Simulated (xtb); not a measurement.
# C2H6BN (SMILES BNC=C): GFN1-xTB

Wanted: a geometry optimisation of C2H6BN. 

The results are computed with xtb 6.7.1 later snapshot.

### 1 The molecule

C2H6BN has 10 atoms, charge 0, and is taken as a singlet. SMILES: `BNC=C`. All atoms were displaced at random from a relaxed shape. The run starts from this shape.

Bond lengths: B1–N2 1.572 Å, N2–C3 1.284 Å, C3–C4 1.352 Å, B1–H5 1.261 Å, B1–H6 1.252 Å, N2–H7 0.856 Å, C3–H8 1.222 Å, C4–H9 1.071 Å, C4–H10 1.023 Å. Some angles: B1–N2–C3 125.0°, N2–C3–C4 119.1°, B1–N2–H7 123.4°, C3–N2–H7 110.6°, N2–B1–H5 109.8°, N2–B1–H6 124.2°, N2–C3–H8 125.0°, C4–C3–H8 103.3°, C3–C4–H9 129.4°, C3–C4–H10 124.2°.

### 2 A geometry optimisation at GFN1-xTB

geom.xyz reads:

```xyz
10
C2H6BN
B     -0.347040     1.805370    -0.851040
N      0.141240     0.674970     0.125430
C     -0.185090    -0.563430     0.040130
C      0.552490    -1.484700     0.698920
H     -1.035340     1.300500    -1.779660
H     -0.230540     3.031260    -0.622420
H      0.535620     0.832510     0.868980
H     -0.493470    -1.137500    -0.993210
H      0.967690    -1.444740     1.685830
H      0.404160    -2.494880     0.632260
```

Started as:

```bash
$ xtb geom.xyz -c 0 --gfn 1 -o vtight -P 1 > xtb.out 2> xtb.err
```

Log:

```text
* xtb version 6.7.1
[...]
          :  # basis functions                  28          :
[...]
          :  # electrons                        22          :
[...]
          :  Hamiltonian                  GFN1-xTB          :
[...]
          :  net charge                          0          :
          :  unpaired electrons                  0          :
[...]
   *** convergence criteria satisfied after 11 iterations ***
[...]
   *** GEOMETRY OPTIMIZATION CONVERGED AFTER 16 ITERATIONS ***
[...]
   *** convergence criteria satisfied after 3 iterations ***
[...]
         ::                     SUMMARY                     ::
         :::::::::::::::::::::::::::::::::::::::::::::::::::::
         :: total energy             -12.032297294961 Eh    ::
         :: gradient norm              0.000156308266 Eh/a0 ::
         :: HOMO-LUMO gap              4.337797709842 eV    ::
         ::.................................................::
         :: SCC energy               -12.214682080865 Eh    ::
         :: -> electrostatic           0.011297339172 Eh    ::
         :: repulsion energy           0.184960553681 Eh    ::
         :: dispersion energy         -0.002575767777 Eh    ::
         :: halogen bond corr.         0.000000000000 Eh    ::
         :: add. restraining           0.000000000000 Eh    ::
         :: total charge              -0.000000000000 e     ::
         :::::::::::::::::::::::::::::::::::::::::::::::::::::
[...]
        11        2.0000           -0.4110481             -11.1852 (HOMO)
        12                         -0.2516369              -6.8474 (LUMO)
[...]
     #   Z sym  total        # sym  WBO       # sym  WBO       # sym  WBO
 ---------------------------------------------------------------------------
     1   5      3.368 --     2      1.332     5      0.968     6      0.966
     2   7      3.419 --     1      1.332     3      1.082     7      0.925
     3   6      3.961 --     4      1.880     2      1.082     8      0.972
     4   6      3.985 --     3      1.880    10      0.980     9      0.979
     5   1      0.994 --     1      0.968
     6   1      0.995 --     1      0.966
     7   1      0.966 --     2      0.925
     8   1      1.005 --     3      0.972
     9   1      1.001 --     4      0.979
    10   1      1.005 --     4      0.980
 ---------------------------------------------------------------------------
[...]
          | TOTAL ENERGY              -12.032297294961 Eh   |
          | GRADIENT NORM               0.000156308266 Eh/α |
          | HOMO-LUMO GAP               4.337797709842 eV   |
           -------------------------------------------------
[...]
```

Standard error:

```text
normal termination of xtb
```

Run time: 0.1 s. Hardware: 1 thread of Arm Neoverse V1, shared host.

Steps, from the record of the run:

```
step  energy from the first frame kept (eV)
   0                                 0.0000
   1                                -2.0826
   2                                -2.5721
   3                                -2.6163
   4                                -2.6246
   5                                -2.6488
   6                                -2.6517
   7                                -2.6543
   8                                -2.6552
   9                                -2.6556
  10                                -2.6557
  11                                -2.6557
  12                                -2.6557
  13                                -2.6558
  14                                -2.6558
  15                                -2.6558
```

After the run. Bond lengths: B1–N2 1.400 Å, N2–C3 1.392 Å, C3–C4 1.328 Å, B1–H5 1.183 Å, B1–H6 1.184 Å, N2–H7 1.010 Å, C3–H8 1.086 Å, C4–H9 1.082 Å, C4–H10 1.080 Å. Some angles: B1–N2–C3 126.1°, N2–C3–C4 123.1°, B1–N2–H7 120.4°, C3–N2–H7 113.5°, N2–B1–H5 119.6°, N2–B1–H6 118.2°, N2–C3–H8 114.5°, C4–C3–H8 122.4°, C3–C4–H9 122.2°, C3–C4–H10 121.2°.

### 3 Results

Level: GFN1-xTB.

```
               quantity         value
total energy at the end  -12.03230 Eh
          dipole moment        1.39 D
            HOMO energy     -11.19 eV
            LUMO energy      -6.85 eV
          HOMO–LUMO gap       4.34 eV
      dispersion energy  -6.76 kJ/mol
```

At the final geometry: Bond lengths: B1–N2 1.400 Å, N2–C3 1.392 Å, C3–C4 1.328 Å, B1–H5 1.183 Å, B1–H6 1.184 Å, N2–H7 1.010 Å, C3–H8 1.086 Å, C4–H9 1.082 Å, C4–H10 1.080 Å. Some angles: B1–N2–C3 126.1°, N2–C3–C4 123.1°, B1–N2–H7 120.4°, C3–N2–H7 113.5°, N2–B1–H5 119.6°, N2–B1–H6 118.2°, N2–C3–H8 114.5°, C4–C3–H8 122.4°, C3–C4–H9 122.2°, C3–C4–H10 121.2°. The optimisation took 16 steps and changed the energy by -2.656 eV. Mulliken charges run from -0.33 on N2 to +0.24 on B1.
